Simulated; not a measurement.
# CrWN3: the cost of one run

Computed with an electronic-structure code (DFT PBE, scalar-relativistic, plane waves, PAW, unless a step's input says otherwise).

**1. The starting structure**

The structure is cubic, space group Pm-3m (No. 221). Conventional cell: a = 3.662 Å, b = 3.662 Å, c = 3.662 Å, α = 90.00°, β = 90.00°, γ = 90.00°. Around Cr (site symmetry m-3m) lie 6 N at 1.83 Å. W (site symmetry m-3m) is surrounded by 12 N at 2.59 Å. Around N (site symmetry 4/mmm) lie 2 Cr at 1.83 Å and 4 W at 2.59 Å.

Coordinates:

```xyz
5
Lattice="3.6624 0.0000 0.0000 0.0000 3.6624 0.0000 0.0000 0.0000 3.6624" Properties=species:S:1:pos:R:3 pbc="T T T"
Cr    0.0000    0.0000    0.0000
W     1.8312    1.8312    1.8312
N     1.8312    0.0000    0.0000
N     0.0000    1.8312    0.0000
N     0.0000    0.0000    1.8312
```

The cell was relaxed beforehand at this level, from a database cell with other species swapped in; it needn't be the stable form of this composition. At a tolerance of 0.05 Å it has space group Pm-3m (No. 221); it has 9.82 Å³/atom, an uncorrected energy of +1.01 eV/atom over the elements.

**2. Static run: bands, density of states and charges**

Input file input.yaml:

```yaml
crystal:
  lattice:
    - [3.6624008395, 0.0, 0.0]
    - [0.0, 3.6624008395, 0.0]
    - [0.0, 0.0, 3.6624008395]
  atoms:
    - { symbol: Cr, position: [0.0, 0.0, 0.0], spin: 0.57 }
    - { symbol: W, position: [0.5, 0.5, 0.5], spin: 0.95 }
    - { symbol: "N", position: [0.5, 0.0, 0.0] }
    - { symbol: "N", position: [0.0, 0.5, 0.0] }
    - { symbol: "N", position: [0.0, 0.0, 0.5] }
basis:
  ecutwfc: 420
kpoints:
  mp_grid: { grid: [10, 10, 10] }
  band_path:
    path:
      - [[0.0, 0.0, 0.0], [0.0, 0.5, 0.0], [0.5, 0.5, 0.0], [0.0, 0.0, 0.0], [0.5, 0.5, 0.5], [0.0, 0.5, 0.0]]
      - [[0.5, 0.5, 0.5], [0.5, 0.5, 0.0]]
    npoints: 14
hamiltonian:
  xc: pbe
scf:
  occupations: { method: gaussian, width: 0.1 }
  n_extra_bands: 12
output:
  forces: true
  stress: true
  eigenvalues: true
  populations: true
  dos: { projected: true, de: 0.02, nscf_kmesh: { grid: [12, 12, 12] } }
  bader: true
  write_density: true
  write_potential: true
  elf: true
  volumetric_format: npy
magnetization:
  spin_polarized: true
checkpoint:
  read: start.run
  write: ck
  compress: false
  write_wavefunctions: false
  write_every: 100000
```

The run is started by

```
$ dft run input.yaml --threads 1 --pin off --max-ram 2560MiB --backend cpu --events-out ev --progress --plain --runs-dir out
```

**Question.** How long does this run take on 1 thread of Intel Xeon Gold 6455B (Sapphire Rapids), shared host, and how much memory does it need?

About 84 s, with a peak of 0.82 GiB.
